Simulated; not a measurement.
# Si24H12C2 slab: relaxing the atoms and nudged elastic band

The task, for Si24H12C2 slab: 3 runs in a chain (relaxing the atoms and nudged elastic band).

Program: an electronic-structure code. Level of theory: DFT PBE, scalar-relativistic, plane waves, PAW. These are calculated values, not measurements.

1 further run of the same task is left out (it didn't finish).

## Step 1: Starting point

The structure is monoclinic, space group Pm (No. 6). The conventional cell has a = 7.681 Å, b = 7.681 Å, c = 22.809 Å, α = 90.00°, β = 90.00°, γ = 90.00°. Si (site symmetry m) has 3 Si at 2.41 to 2.43 Å as nearest neighbours. Si (site symmetry m) is surrounded by 3 Si at 2.34 Å. Si (site symmetry m) is surrounded by 2 C at 2.22 Å and 3 Si at 2.41 to 2.43 Å. Around Si (site symmetry m) lie 3 Si at 2.34 to 2.38 Å. Si (site symmetry 1) has 4 Si at 2.34 to 2.41 Å as nearest neighbours. Si (site symmetry 1) is surrounded by 4 Si at 2.35 to 2.41 Å. Around Si (site symmetry 1) lie 4 Si at 2.34 to 2.38 Å. Around Si (site symmetry 1) lie 4 Si at 2.38 to 2.39 Å. Only part of the 25 independent sites is listed.

Coordinates:

```
Si H C
1.0
     7.68059    0.00000    0.00000
     0.00000    7.68059    0.00000
     0.00000    0.00000   22.80875
Si H C
24 12 2
Direct
  0.07627 0.00000 0.67889
  0.12987 0.50000 0.63913
  0.38516 0.00000 0.65629
  0.41945 0.50000 0.67046
  0.01427 0.23150 0.61100
  0.01427 0.76850 0.61100
  0.48561 0.26070 0.60819
  0.48561 0.73930 0.60819
  0.24894 0.24757 0.54305
  0.24894 0.75243 0.54305
  0.75248 0.24859 0.55455
  0.75248 0.75141 0.55455
  0.24640 0.00000 0.48354
  0.25276 0.50000 0.48551
  0.74710 0.00000 0.49209
  0.75298 0.50000 0.49281
  0.99198 0.00000 0.42790
  0.99804 0.50000 0.42868
  0.50242 0.00000 0.42809
  0.50665 0.50000 0.42872
  0.00000 0.25000 0.36916
  0.00000 0.75000 0.36916
  0.50000 0.25000 0.36916
  0.50000 0.75000 0.36916
  0.84897 0.25000 0.32882
  0.15103 0.25000 0.32882
  0.84897 0.75000 0.32882
  0.15103 0.75000 0.32882
  0.34897 0.25000 0.32882
  0.65103 0.25000 0.32882
  0.34897 0.75000 0.32882
  0.65103 0.75000 0.32882
  0.40420 0.83530 0.75637
  0.63019 0.83732 0.72766
  0.40420 0.16470 0.75637
  0.63019 0.16268 0.72766
  0.51237 0.90993 0.73814
  0.51237 0.09007 0.73814
```

## Step 2: Relaxing the atoms: Si24H12C2 slab, no spin

input.yaml

```yaml
crystal:
  lattice:
    - [7.680594, 0.0, 0.0]
    - [0.0, 7.680594, 0.0]
    - [0.0, 0.0, 22.80875]
  atoms:
    - { symbol: Si, position: [0.07627, 0.0, 0.678889] }
    - { symbol: Si, position: [0.129869, 0.5, 0.639132] }
    - { symbol: Si, position: [0.38516, 0.0, 0.656293] }
    - { symbol: Si, position: [0.41945, 0.5, 0.670456] }
    - { symbol: Si, position: [0.014272, 0.231502, 0.611002] }
    - { symbol: Si, position: [0.014272, 0.768498, 0.611002] }
    - { symbol: Si, position: [0.485609, 0.260698, 0.608192] }
    - { symbol: Si, position: [0.485609, 0.739302, 0.608192] }
    - { symbol: Si, position: [0.248939, 0.24757, 0.543048] }
    - { symbol: Si, position: [0.248939, 0.75243, 0.543048] }
    - { symbol: Si, position: [0.752484, 0.248587, 0.554553] }
    - { symbol: Si, position: [0.752484, 0.751413, 0.554553] }
    - { symbol: Si, position: [0.2464, 0.0, 0.483538] }
    - { symbol: Si, position: [0.252762, 0.5, 0.485513] }
    - { symbol: Si, position: [0.747099, 0.0, 0.492087] }
    - { symbol: Si, position: [0.752983, 0.5, 0.49281] }
    - { symbol: Si, position: [-0.008016, 0.0, 0.427904] }
    - { symbol: Si, position: [-0.00196, 0.5, 0.428678] }
    - { symbol: Si, position: [0.502423, 0.0, 0.428093] }
    - { symbol: Si, position: [0.50665, 0.5, 0.428724] }
    - { symbol: Si, position: [0.0, 0.25, 0.369157] }
    - { symbol: Si, position: [0.0, 0.75, 0.369157] }
    - { symbol: Si, position: [0.5, 0.25, 0.369157] }
    - { symbol: Si, position: [0.5, 0.75, 0.369157] }
    - { symbol: H, position: [-0.15103, 0.25, 0.328821] }
    - { symbol: H, position: [0.15103, 0.25, 0.328821] }
    - { symbol: H, position: [-0.15103, 0.75, 0.328821] }
    - { symbol: H, position: [0.15103, 0.75, 0.328821] }
    - { symbol: H, position: [0.34897, 0.25, 0.328821] }
    - { symbol: H, position: [0.65103, 0.25, 0.328821] }
    - { symbol: H, position: [0.34897, 0.75, 0.328821] }
    - { symbol: H, position: [0.65103, 0.75, 0.328821] }
    - { symbol: C, position: [0.512369, -0.090065, 0.73814] }
    - { symbol: C, position: [0.512369, 0.090065, 0.73814] }
    - { symbol: H, position: [0.404198, -0.164698, 0.756367] }
    - { symbol: H, position: [0.630195, -0.162678, 0.727658] }
    - { symbol: H, position: [0.404198, 0.164698, 0.756367] }
    - { symbol: H, position: [0.630195, 0.162678, 0.727658] }
scf:
  occupations: { method: gaussian, width: 0.05 }
output:
  forces: true
  write_density: true
  write_potential: true
  elf: true
  volumetric_format: npy
hamiltonian:
  xc: pbe
kpoints:
  mp_grid: { grid: [3, 3, 1] }
efield:
  axis: 3
  dipole_correction: true
relax:
  f_tol: 0.01
  max_steps: 80
  constraints: [{ sites: [20, 21, 22, 23, 24, 25, 26, 27, 28, 29, 30, 31] }]
```

Launch:

```
> dft run input.yaml --threads 8 --pin off --max-ram 22528MiB --backend cpu --events-out ev --progress --plain --runs-dir out
```

Standard output:

```text
Warning: RAYON_NUM_THREADS=8 ignored (pool sized by the plan → 8); use --threads N
Engine: dft, x86_64-unknown-linux-gnu
Pseudopotentials: kind: paw
Pseudopotential: Si, paw, valence charge 4, recommended cutoff 420 eV (normal), Si.paw
Pseudopotential: H, paw, valence charge 1, recommended cutoff 420 eV (normal), H.paw
Pseudopotential: C, paw, valence charge 4, recommended cutoff 420 eV (normal), C.paw
Functional definition: PBE
  parameter kappa = 0.804
  parameter beta = 0.06672455060314922
  exchange = pbe_x(kappa = kappa, mu = beta*pi^2/3)
  correlation = pbe_c(beta = beta)
Crystal: 38 atoms, lattice volume = 1345.523 Å³
Basis set: ecut = 420 eV, 26273 PW (Γ), exchange–correlation on 108×108×320 points (8 copies of the dense FFT grid, shifted against one another)
Bands: 96, of which v1, the nominal top of the filled ones, is band 58 counted from 1 (57 counted from 0)
Symmetry: 2 space group operations
Space group: Pm (ITA 6), of the structure as read, at distance tolerance 1.1e-4 Å
k-points: 4 of 9 (time reversal used)
Non-local potential: Si, projectors of the file, l = 0: 2, l = 1: 2, l = 2: 2
Non-local potential: H, projectors of the file, l = 0: 2, l = 1: 1
Non-local potential: C, projectors of the file, l = 0: 2, l = 1: 2, l = 2: 1
PAW form: soft (Blöchl's): semilocal exchange-correlation on the pseudo side does not see the compensation charge
PAW one-centre angular grid: Si, 110 points (default); XC on 64 Gauss nodes
PAW one-centre angular grid: H, 110 points (default); XC on 64 Gauss nodes
PAW one-centre angular grid: C, 110 points (default); XC on 64 Gauss nodes
Initial density: superposition of atomic densities (neutral atoms: chi_scale 0, normalization atom), corrected by the library's trained network
Initial wavefunctions: pseudopotential atomic-orbital guess
Functional: x = pbe(κ = 0.804, μ = 0.2195149727645171), c = pbe(β = 0.06672455060314922)
SCF iter   1: F=—  HF=-15945.798151 eV  |F-HF|=—  |Δ(HF+E_count)|=         —  Δρ=3.44e-3  dr2=6.77e-1  ethr=1.77e-3  p=-0.113 e·Å  D=-1.52e-2 V/Å  ΔV_dip=0.35 eV  dr2_dipole=2.57e-1  V_vac-E_F(+/−)=4.57/4.22 eV  ⟨swp⟩=8.0  Hψ=2141  notcnv=0  defer=62
efield: sawtooth ramp at fractional position 0.9926 (placed from the atoms, in the widest stretch of the axis that holds none; the zero of the levels goes with the place), width 0.1000; the density the first Hamiltonian is built on has a dipole p = -0.113 e·Å; the dipole correction subtracts the counter field D = -1.52e-2 V/Å, which shifts the + side's vacuum level by +0.35 eV against the − side's; the planar-averaged density in the ramp window peaks in size at 4.7e-5 e/Å³
preconditioner: auto → Resta (q_TF=auto, 1.813 Å⁻¹)  ε∞=2.6  [insulator: Δε(μ)=0.813 eV  Ē_g=8.642 eV  σ=0.050 eV  W_gap=1.00  n_scr=120 (ndim 8)  ℏωp=10.9 eV  f_vac=0.503  D(μ)=0.00/eV (n_scr^D=0)  ε∞_Penn≈2.6  vacuum switching on, ρ_ref=5.4e-3 e/Å³]
SCF iter   2: F=—  HF=-15945.728894 eV  |F-HF|=—  |Δ(HF+E_count)|=   6.93e-2  Δρ=2.49e-3  dr2=7.11e-1  ethr=5.84e-4  p=0.317 e·Å  D=4.26e-2 V/Å  ΔV_dip=-0.97 eV  dr2_dipole=3.13e-1  V_vac-E_F(+/−)=3.94/4.91 eV  ⟨swp⟩=3.0  Hψ=705  notcnv=0  defer=132
SCF iter   3: F=—  HF=-15945.652987 eV  |F-HF|=—  |Δ(HF+E_count)|=   7.59e-2  Δρ=1.18e-3  dr2=6.78e-2  ethr=5.84e-4  p=0.085 e·Å  D=1.14e-2 V/Å  ΔV_dip=-0.26 eV  dr2_dipole=3.13e-2  V_vac-E_F(+/−)=4.21/4.47 eV  ⟨swp⟩=3.0  Hψ=424  notcnv=0  defer=120
SCF iter   4: F=—  HF=-15945.644625 eV  |F-HF|=—  |Δ(HF+E_count)|=   8.36e-3  Δρ=5.99e-4  dr2=6.16e-3  ethr=5.85e-5  p=0.160 e·Å  D=2.15e-2 V/Å  ΔV_dip=-0.49 eV  dr2_dipole=2.48e-4  V_vac-E_F(+/−)=4.08/4.57 eV  ⟨swp⟩=2.0  Hψ=376  notcnv=0  defer=132
SCF iter   5: F=—  HF=-15945.645295 eV  |F-HF|=—  |Δ(HF+E_count)|=   6.70e-4  Δρ=1.84e-4  dr2=1.27e-3  ethr=5.31e-6  p=0.182 e·Å  D=2.44e-2 V/Å  ΔV_dip=-0.56 eV  dr2_dipole=2.10e-5  V_vac-E_F(+/−)=4.04/4.60 eV  ⟨swp⟩=2.0  Hψ=625  notcnv=0  defer=132
SCF iter   6: F=—  HF=-15945.645544 eV  |F-HF|=—  |Δ(HF+E_count)|=   2.49e-4  Δρ=8.79e-5  dr2=1.18e-4  ethr=1.10e-6  p=0.182 e·Å  D=2.45e-2 V/Å  ΔV_dip=-0.56 eV  dr2_dipole=2.38e-6  V_vac-E_F(+/−)=4.03/4.59 eV  ⟨swp⟩=2.0  Hψ=362  notcnv=0  defer=132
SCF iter   7: F=—  HF=-15945.645599 eV  |F-HF|=—  |Δ(HF+E_count)|=   5.49e-5  Δρ=2.31e-5  dr2=1.74e-5  ethr=1.02e-7  p=0.181 e·Å  D=2.43e-2 V/Å  ΔV_dip=-0.56 eV  dr2_dipole=6.23e-7  V_vac-E_F(+/−)=4.03/4.59 eV  ⟨swp⟩=2.0  Hψ=431  notcnv=0  defer=132
SCF iter   8: F=-15945.645604 eV  HF=-15945.645604 eV  |F-HF|=5.80e-7  |Δ(HF+E_count)|=   4.63e-6  Δρ=7.68e-6  dr2=1.24e-6  ethr=2.16e-9  p=0.181 e·Å  D=2.44e-2 V/Å  ΔV_dip=-0.56 eV  dr2_dipole=1.66e-7  V_vac-E_F(+/−)=4.03/4.59 eV  ⟨swp⟩=9.5  Hψ=2634  notcnv=0
SCF 1 converged in 8 iterations: F = -15945.645604 eV  dr2 = 1.24e-6
relax step   1: F+E_penalty+E_count = -15945.64560408 eV  Δ(F+E_penalty+E_count) = +0.000e0 eV  max|allowed force component| = 1.071e-2 eV/Å  Δτ_max = 0.0000 Å  (8 SCF iters, dr2 threshold 2.50e-6 eV, accepted)
[... 4 lines left out ...]
efield: sawtooth ramp at fractional position 0.9926 (handed on by an earlier solve), width 0.1000; the density the first Hamiltonian is built on has a dipole p = 0.181 e·Å; the dipole correction subtracts the counter field D = 2.44e-2 V/Å, which shifts the + side's vacuum level by -0.56 eV against the − side's; the planar-averaged density in the ramp window peaks in size at 1.8e-6 e/Å³
[... 6 lines left out ...]
SCF 2 converged in 6 iterations: F = -15945.645620 eV  dr2 = 4.31e-8
relax step   2: F+E_penalty+E_count = -15945.64561972 eV  Δ(F+E_penalty+E_count) = -1.563e-5 eV  max|allowed force component| = 6.734e-3 eV/Å  Δτ_max = 0.0048 Å  (6 SCF iters, accepted)
NSCF: frozen V_eff on 4 k-points
[... 1 line left out ...]
WARN: The output density's exchange-correlation potential varies sharply where the density is thin. Do not read a vacuum level from v_tot or v_xc, or from such a field of the output density. On a cell that repeats whose density bears no net charge and no dipole along the vacuum's axis use v_es (v_loc + v_h of the components); under efield.dipole_correction with no amplitude use v_es + v_field, which holds any external_charges[].barrier, or the levels of the report's work_function block, which leave it out; under a non-zero efield.amplitude the vacuum is tilted and has no level; on a cell that repeats and bears such a dipole with no correction it is tilted too, and efield.dipole_correction with no amplitude gives each side of its ramp a level where efield: is served; in a cell that repeats whose density bears a net charge (total_charge, or a fill off its count) it is curved and has none; of a slab under crystal.periodic whose density bears no net charge use v_es, which has a level on each side, short of where the two are joined; of another it falls or rises all the way out and has none; of a slab beside external_charges read slab_vacuum_level instead, which it has where they leave it neutral. The grid or the basis barely resolves most such structure, and the values can differ between equally converged runs; as a rule a tighter scf.convergence.dr2_threshold does not remove it. Where the density itself ripples (under the LDA too) a higher basis.ecutwfc lessens it. The files hold the spikes' plane waves up to the density's cutoff. Files: v_tot_of_output_density and the like, and their columns of v_z.tsv (output.write_potential); v_xc_of_output_density and the like, and their columns of v_comp_z.tsv (output.write_potential_components). Measured: with its Gaussian average of σ = 0.25 Å subtracted twice, the exchange-correlation potential is over 0.1 eV at 313 of the grid points where the equally averaged density (valence and model cores) is under 1e-3 e/Å³, and 0.344 eV at the most among them, at an averaged density of 9.8e-4 e/Å³. The input density's (outcome.potential() and, of a run that writes arrays, v_tot and v_xc) is over 0.1 eV, so measured, at 304 points of its own thin density, 0.344 eV at the most. See output.write_potential in the manual, Limitations
SCF converged after 6 iterations
Free energy (F): -15945.645620 eV
Harris-Foulkes:  -15945.645620 eV  (|F-HF|=1.52e-8)
Internal energy: -15945.645620 eV  (E = F + TS)
E sigma→0 (E₀):  -15945.645620 eV
Fermi energy:    -0.218410 eV
Dipole field:    D = 0.024521 V/Å  (p = 0.182334 e·Å, saw-weighted, corrected)
Work function:   Φ+ = 4.0280 eV   Φ− = 4.5872 eV
Levels:          The Fermi level and band energies are counted from a zero that moves with the ramp; work functions are not
--- Per-component energies (eV) ---
  E_band       = -647.415365
  E_kinetic    = 1305.700406
  E_local      = -26202.784530  (includes V_loc(G=0)·N_el)
  E_nonlocal   = 698.505454
  E_hartree    = 12501.079202
  E_xc         = -1523.109183
  E_vxc        = -1372.003205  (∫ρ·V_xc dr)
  E_paw        = -12510.888610  (= ΣΔE_a)
  E_vpaw       = -79.942200  (= ΣTr[D̂ρ^β])
  E_aug_tail   = -0.015299  (compensation charges beyond the density's cutoff)
  E_efield     = 0.002236  (sawtooth field / dipole correction)
  E_vefield    = 0.982127  (∫n·V_field dr)
  E_ewald      = 9785.864704
  E_smearing   = -0.000000  (= −TS)
  E_closure    = -0.000000  (closes the sum)
  Σ components = -15945.645620   (vs F -15945.645620, Δ=0.00e0)
--- Forces (eV/Å), atoms counted from 1 ---
  atom   1  Si    -0.00158672     0.00000000     0.00171658
  atom   2  Si    -0.00106909     0.00000000     0.00088072
  atom   3  Si    -0.00029321     0.00000000    -0.00288351
  atom   4  Si    -0.00108105     0.00000000     0.00099024
  atom   5  Si     0.00043523     0.00079949     0.00075754
  atom   6  Si     0.00043523    -0.00079949     0.00075754
  atom   7  Si     0.00190859     0.00085992     0.00113988
  atom   8  Si     0.00190859    -0.00085992     0.00113988
  atom   9  Si    -0.00071535    -0.00171319     0.00050641
  atom  10  Si    -0.00071535     0.00171319     0.00050641
  atom  11  Si     0.00100895    -0.00052368    -0.00010883
  atom  12  Si     0.00100895     0.00052368    -0.00010883
  atom  13  Si     0.00085178     0.00000000    -0.00051548
  atom  14  Si     0.00231511     0.00000000    -0.00005851
  atom  15  Si    -0.00076479     0.00000000    -0.00004703
  atom  16  Si    -0.00109163     0.00000000     0.00008950
  atom  17  Si     0.00009050     0.00000000     0.00041936
  atom  18  Si    -0.00022552     0.00000000     0.00041992
  atom  19  Si    -0.00000569     0.00000000    -0.00055341
  atom  20  Si     0.00018595     0.00000000    -0.00063133
  atom  21  Si    -0.28068059     0.03037941     0.01840830
  atom  22  Si    -0.28068059    -0.03037941     0.01840830
  atom  23  Si     0.27857154     0.03016858     0.04031023
  atom  24  Si     0.27857154    -0.03016858     0.04031023
  atom  25  H      0.11925649     0.04834903    -0.05972379
  atom  26  H     -0.09130896    -0.01900557     0.02972147
  atom  27  H      0.11925649    -0.04834903    -0.05972379
  atom  28  H     -0.09130896     0.01900557     0.02972147
  atom  29  H      0.09227427     0.02708862     0.02873939
  atom  30  H     -0.11816148    -0.00999419    -0.05875140
  atom  31  H      0.09227427    -0.02708862     0.02873939
  atom  32  H     -0.11816148     0.00999419    -0.05875140
  atom  33  C     -0.00138929     0.00124198     0.00673395
  atom  34  C     -0.00138929    -0.00124198     0.00673395
  atom  35  H     -0.00116893    -0.00186547    -0.00260118
  atom  36  H      0.00129074    -0.00042948    -0.00508371
  atom  37  H     -0.00116893     0.00186547    -0.00260118
  atom  38  H      0.00129074     0.00042948    -0.00508371
  max |Σ_I F_I| component: 7.64e-5 eV/Å
--- Band table (eV) ---
[... 4 lines left out ...]
--- Relaxed structure (2 steps of the walk, 2 accepted, 0 SCFs on fresh bases) ---
  F+E_penalty+E_count = -15945.64561972 eV   max|allowed force component| = 6.734e-3 eV/Å
  atoms:
    - { symbol: Si, position: [0.07624793761140469, 0.0, 0.6788183312536027] }
    - { symbol: Si, position: [0.12988203867573994, 0.49999999999999994, 0.6390342257702946] }
    - { symbol: Si, position: [0.3852132868254275, 0.0, 0.656340395322372] }
    - { symbol: Si, position: [0.4193808910735684, 0.49999999999999994, 0.6704477442975368] }
    - { symbol: Si, position: [0.014196473065999764, 0.23150827182185016, 0.6109417456808149] }
    - { symbol: Si, position: [0.014196473065999764, 0.7684917281781498, 0.6109417456808149] }
    - { symbol: Si, position: [0.4854976625365392, 0.26067467715102727, 0.608200179653533] }
    - { symbol: Si, position: [0.4854976625365392, 0.7393253228489727, 0.608200179653533] }
    - { symbol: Si, position: [0.24892046502131093, 0.2475738951771197, 0.5430248025462345] }
    - { symbol: Si, position: [0.24892046502131093, 0.7524261048228802, 0.5430248025462345] }
    - { symbol: Si, position: [0.7523358766105432, 0.2485930697459675, 0.5545444268621834] }
    - { symbol: Si, position: [0.7523358766105432, 0.7514069302540324, 0.5545444268621834] }
    - { symbol: Si, position: [0.24634538484793897, 0.0, 0.4835252757942918] }
    - { symbol: Si, position: [0.25269690178110393, 0.49999999999999994, 0.4855020082195766] }
    - { symbol: Si, position: [0.7470930691757229, 0.0, 0.4920837707279525] }
    - { symbol: Si, position: [0.7529742804372606, 0.49999999999999994, 0.4928020872879497] }
    - { symbol: Si, position: [-0.00805402734922506, 0.0, 0.427892836891165] }
    - { symbol: Si, position: [-0.0019986029432688514, 0.49999999999999994, 0.4286650847896971] }
    - { symbol: Si, position: [0.5023950544697807, 0.0, 0.42809671331098015] }
    - { symbol: Si, position: [0.506612195681779, 0.49999999999999994, 0.4287297066689437] }
    - { symbol: Si, position: [0.0, 0.24999999999999997, 0.369157] }
    - { symbol: Si, position: [0.0, 0.75, 0.369157] }
    - { symbol: Si, position: [0.49999999999999994, 0.24999999999999997, 0.369157] }
    - { symbol: Si, position: [0.49999999999999994, 0.75, 0.369157] }
    - { symbol: H, position: [-0.15103, 0.24999999999999997, 0.328821] }
    - { symbol: H, position: [0.15103, 0.24999999999999997, 0.328821] }
    - { symbol: H, position: [-0.15103, 0.75, 0.328821] }
    - { symbol: H, position: [0.15103, 0.75, 0.328821] }
    - { symbol: H, position: [0.34896999999999995, 0.24999999999999997, 0.328821] }
    - { symbol: H, position: [0.65103, 0.24999999999999997, 0.328821] }
    - { symbol: H, position: [0.34896999999999995, 0.75, 0.328821] }
    - { symbol: H, position: [0.65103, 0.75, 0.328821] }
    - { symbol: C, position: [0.5124147848387317, -0.09005710841469698, 0.738211913322502] }
    - { symbol: C, position: [0.5124147848387317, 0.09005710841469698, 0.738211913322502] }
    - { symbol: H, position: [0.4043083118409359, -0.16471236273517006, 0.7564780322423118] }
    - { symbol: H, position: [0.6303996054447794, -0.16260359528403368, 0.7278568553040555] }
    - { symbol: H, position: [0.4043083118409359, 0.16471236273517006, 0.7564780322423118] }
    - { symbol: H, position: [0.6303996054447794, 0.16260359528403368, 0.7278568553040555] }
```

Run time: 31 s. Hardware: 8 threads of AMD EPYC 7R43 (Zen 3), shared host; peak memory 2.7 GiB.

Relaxation path:

| step | energy from step 1 (eV/cell) | largest force component (eV/Å) |
| --- | --- | --- |
| 1 | 0.0000 | 0.0107 |
| 2 | 0.0000 | 0.0067 |

Step 1 is the start.

A dipole layer in the vacuum cancels the field that periodic copies would set up if the slab's two faces differ.

Atoms 21, 22, 23, 24, 25, 26, 27, 28, 29, 30, 31, 32, counted from 1, stay fixed.

Density in a lattice plane of the grid's cell (edges 7.68 and 22.81 Å, at 0.248 of the third edge), which holds Si and H.

Values in e/Å³, 12 rows by 6 columns:
```
0.00 0.00 0.00 0.00 0.00 0.00
0.00 0.00 0.00 0.00 0.00 0.00
0.00 0.00 0.06 0.14 0.07 0.00
0.17 0.07 0.07 0.15 0.02 0.02
0.34 0.46 0.48 0.33 0.51 0.51
0.03 0.20 0.20 0.03 0.13 0.14
0.28 0.05 0.05 0.28 0.05 0.05
0.36 1.33 1.38 0.38 1.39 1.33
0.00 0.00 0.00 0.00 0.00 0.00
0.00 0.00 0.00 0.00 0.00 0.00
0.00 0.00 0.00 0.00 0.00 0.00
0.00 0.00 0.00 0.00 0.00 0.00
```
Columns run along the first of these edges and rows up along the second, over one cell in 6 and 12 even steps from the bottom left corner. Atoms in the plane (fractional): Si at (0.01, 0.61), Si at (0.49, 0.61), Si at (0.25, 0.54), Si at (0.75, 0.55), Si at (0.00, 0.37), Si at (0.50, 0.37), H at (0.85, 0.33), H at (0.15, 0.33), H at (0.35, 0.33), H at (0.65, 0.33).

ELF in the same plane.

Ten even steps from '0' (0.00) to '9' (0.99):
```
00000000
00000000
00000000
00041000
00083720
10000200
64036304
27473969
48384737
03630152
10001000
53035303
19292929
29192919
00000000
00000000
00000000
00000000
00000000
00000000
```
Columns run along the first of these edges and rows up along the second, over one cell in 8 and 20 even steps from the bottom left corner. Atoms in the plane (fractional): Si at (0.01, 0.61), Si at (0.49, 0.61), Si at (0.25, 0.54), Si at (0.75, 0.55), Si at (0.00, 0.37), Si at (0.50, 0.37), H at (0.85, 0.33), H at (0.15, 0.33), H at (0.35, 0.33), H at (0.65, 0.33).

Both are smooth fields of the valence electrons: close to the nuclei they are not physical.

Outside the cores ELF peaks at 1.00 at H; 0.98 beside Si, off the lines to its neighbours, 1.1 Å from Si; 0.96 on the Si–Si line, 1.1 Å from Si.

[end of part 1 of 2]
